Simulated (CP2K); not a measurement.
**CH8N2Si2 (SMILES [SiH3]/N=C\N[SiH3]): PM6**

What is the energy change on altering one bond length of CH8N2Si2 at PM6? 

The results are computed with CP2K 2026.2.

2 further runs of the same task are left out: 2 that didn't finish.

## 1. Starting point

CH8N2Si2: 13 atoms, total charge 0, spin state singlet. SMILES: `[SiH3]/N=C\N[SiH3]`. The shape comes from a force field and isn't a relaxed structure. This is one conformer, not always the lowest.

Bond lengths: Si1–N2 1.686 Å, N2–C3 1.259 Å, C3–N4 1.415 Å, N4–Si5 1.716 Å, Si1–H6 1.542 Å, Si1–H7 1.512 Å, Si1–H8 1.436 Å, C3–H9 1.176 Å, N4–H10 0.944 Å, Si5–H11 1.486 Å, Si5–H12 1.513 Å, Si5–H13 1.445 Å. Some angles: Si1–N2–C3 118.8°, N2–C3–N4 137.3°, C3–N4–Si5 111.9°, N2–Si1–H6 108.2°, N2–Si1–H7 109.9°, N2–Si1–H8 112.7°, N2–C3–H9 114.6°, N4–C3–H9 107.9°, C3–N4–H10 112.7°, Si5–N4–H10 107.1°.

## 2. The energy at PM6

Contents of gas.inp:

```
&global
 project_name gas
 run_type ENERGY
 print_level MEDIUM
&end global

&force_eval
 method QUICKSTEP
 &dft
  &qs
   method PM6
   eps_default 1.0E-10
   &se
    &coulomb
     cutoff [angstrom] 50
     rc_range [angstrom] 0
    &end coulomb
    &exchange
     cutoff [angstrom] 50
     rc_range [angstrom] 0
    &end exchange
   &end se
  &end qs
  &poisson
   periodic NONE
   poisson_solver ANALYTIC
  &end poisson
  &scf
   scf_guess ATOMIC
   eps_scf 1.0E-07
   max_scf 100
   added_mos 4
   &diagonalization
    algorithm STANDARD
   &end diagonalization
   &mixing
    method DIRECT_P_MIXING
    alpha 0.4
   &end mixing
  &end scf
  &print
   &moments
    periodic F
    reference COM
    max_moment 1
   &end moments
   &mo ON
    energies T
    occupation_numbers T
    ndigits 6
    &each
     qs_scf 0
    &end each
    add_last NUMERIC
   &end mo
   &hirshfeld OFF
   &end hirshfeld
  &end print
 &end dft
 &subsys
  &cell
   abc 17.3 16.2 15.3
   periodic NONE
  &end cell
  &coord
   Si    -1.916600     1.060600    -0.180900
   N     -0.804200     1.013900     1.085100
   C      0.363900     0.606300     0.852200
   N      1.106800     0.164500    -0.268000
   Si     1.206600    -1.547100    -0.335400
   H     -3.238100     1.643200     0.358900
   H     -1.445900     2.028000    -1.243300
   H     -2.154500    -0.233500    -0.756400
   H      1.097400     0.670100     1.769400
   H      1.991400     0.494800    -0.271700
   H     -0.133800    -2.189300    -0.314000
   H      2.025800    -1.923900     0.879600
   H      1.921700    -1.822200    -1.560800
  &end coord
  &topology
   &center_coordinates
   &end center_coordinates
  &end topology
 &end subsys
&end force_eval
```

Run with:

```console
$ OMP_NUM_THREADS=1 cp2k.psmp -i gas.inp > gas.out 2>&1
```

The program printed:

```text
CP2K| version string:                                       CP2K version 2026.2
[...]
 GLOBAL| Method name                                                        CP2K
[...]
 GLOBAL| Run type                                                         ENERGY
[...]
                             - Atoms:                                         13
[...]
                             - Spherical basis functions:                     38
[...]
 Number of electrons:                                                         30
[...]
     1 P_Mix/Diag. 0.40E+00    0.0     0.74868986       -19.1475169166 -1.91E+01
[...]
    23 DIIS/Diag.  0.25E-07    0.0     0.00000003       -27.0095860684 -7.11E-15
  *** SCF run converged in    23 steps ***
  Core-core repulsion energy [eV]:                           2029.76400668869564
  Core Hamiltonian energy [eV]:                             -1144.21107297647245
  Two-electron integral energy [eV]:                        -3241.04229605416594
  Electronic energy [eV]:                                   -2764.73222100355542
  Total energy [eV]:                                         -734.96821431485967
  Atomic reference energy [eV]:                               736.62276678076478
  Heat of formation [kcal/mol]:                                38.15488930339660
[...]
 SE_DIPOLE| Moment [Debye]         -2.91617022       1.19248578      -0.02879323
 SE_DIPOLE| Derivative [a.u.]       0.00000000       0.00000000       0.00000000
 ENERGY| Total FORCE_EVAL ( QS ) energy [hartree]            -27.009586068434253
[...]
```

Run time: 1.1 s. Hardware: 1 thread of AMD EPYC 7R43 (Zen 3), shared host; peak memory 0.18 GiB.

## 3. The distorted shape

Contents of gas.inp:

```
&GLOBAL
  PROJECT gas
  RUN_TYPE ENERGY
  PRINT_LEVEL MEDIUM
&END

&FORCE_EVAL
  METHOD QUICKSTEP
  &DFT
    # Quickstep
    &QS
      METHOD PM6
      EPS_DEFAULT 1.0E-10
      &SE
        &COULOMB
          CUTOFF [angstrom] 50
          RC_RANGE [angstrom] 0
        &END
        &EXCHANGE
          CUTOFF [angstrom] 50
          RC_RANGE [angstrom] 0
        &END
      &END
    &END
    &POISSON
      PERIODIC NONE
      POISSON_SOLVER ANALYTIC
    &END
    &SCF
      SCF_GUESS ATOMIC
      EPS_SCF 1.0E-07
      MAX_SCF 100
      ADDED_MOS 4
      &DIAGONALIZATION
        ALGORITHM STANDARD
      &END
      &MIXING
        METHOD DIRECT_P_MIXING
        ALPHA 0.4
      &END
    &END
    &PRINT
      &MOMENTS
        PERIODIC F
        REFERENCE COM
        MAX_MOMENT 1
      &END
      &MO ON
        ENERGIES T
        OCCUPATION_NUMBERS T
        NDIGITS 6
        &EACH
          QS_SCF 0
        &END
        ADD_LAST NUMERIC
      &END
      &HIRSHFELD OFF
      &END
    &END
  &END
  &SUBSYS
    &CELL
      ABC 17.6 16.2 15.3
      PERIODIC NONE
    &END
    &COORD
      Si    -2.203317     1.192479    -0.606146
      N     -1.090917     1.145779     0.659854
      C      0.077183     0.738179     0.426954
      N      0.820083     0.296379    -0.693246
      Si     0.919883    -1.415221    -0.760646
      H     -3.524817     1.775079    -0.066346
      H     -1.732617     2.159879    -1.668546
      H     -2.441217    -0.101621    -1.181646
      H      0.810683     0.801979     1.344154
      H      1.704683     0.626679    -0.696946
      H     -0.420517    -2.057421    -0.739246
      H      2.025800    -1.923900     0.879600
      H      1.634983    -1.690321    -1.986046
    &END
    &TOPOLOGY
      &CENTER_COORDINATES
      &END
    &END
  &END
&END
```

Run with:

```console
$ OMP_NUM_THREADS=1 cp2k.psmp -i gas.inp > gas.out 2>&1
```

The program printed:

```text
CP2K| version string:                                       CP2K version 2026.2
[...]
 GLOBAL| Method name                                                        CP2K
[...]
 GLOBAL| Run type                                                         ENERGY
[...]
                             - Atoms:                                         13
[...]
                             - Spherical basis functions:                     38
[...]
 Number of electrons:                                                         30
[...]
     1 P_Mix/Diag. 0.40E+00    0.0     0.74859261       -19.2229889852 -1.92E+01
[...]
    23 DIIS/Diag.  0.24E-07    0.0     0.00000004       -26.9472167272 -5.68E-14
  *** SCF run converged in    23 steps ***
  Core-core repulsion energy [eV]:                           2015.40117816046472
  Core Hamiltonian energy [eV]:                             -1141.45411537793552
  Two-electron integral energy [eV]:                        -3214.43624202301135
  Electronic energy [eV]:                                   -2748.67223638944097
  Total energy [eV]:                                         -733.27105822897636
  Atomic reference energy [eV]:                               736.62276678076478
  Heat of formation [kcal/mol]:                                77.29224150095125
[...]
 SE_DIPOLE| Moment [Debye]         -2.89608013       1.28245495       0.01162500
 SE_DIPOLE| Derivative [a.u.]       0.00000000       0.00000000       0.00000000
 ENERGY| Total FORCE_EVAL ( QS ) energy [hartree]            -26.947216727175103
[...]
```

Wall time 1.1 s (1 thread of AMD EPYC 7R43 (Zen 3), shared host); peak memory 0.18 GiB.

## 4. What came out

Level: PM6.

| quantity | value |
| --- | --- |
| first shape: total energy | -27.00959 Eh |
| first shape: dipole moment | 3.15 D |
| first shape: HOMO energy | -9.90 eV |
| first shape: LUMO energy | -0.47 eV |
| first shape: HOMO–LUMO gap | 9.43 eV |
| first shape: heat of formation | 38.2 kcal/mol |
| distorted shape: total energy | -26.94722 Eh |
| distorted shape: dipole moment | 3.17 D |
| distorted shape: HOMO energy | -9.69 eV |
| distorted shape: LUMO energy | -0.57 eV |
| distorted shape: HOMO–LUMO gap | 9.12 eV |
| distorted shape: heat of formation | 77.3 kcal/mol |
| energy change with the Si5–H12 bond stretched from 1.513 to 2.043 Å | 1.697 eV |

With the Si5–H12 bond stretched from 1.513 to 2.043 Å the energy rises by 1.70 eV (164 kJ/mol). The first shape isn't relaxed at this level, so the change isn't measured from a minimum.
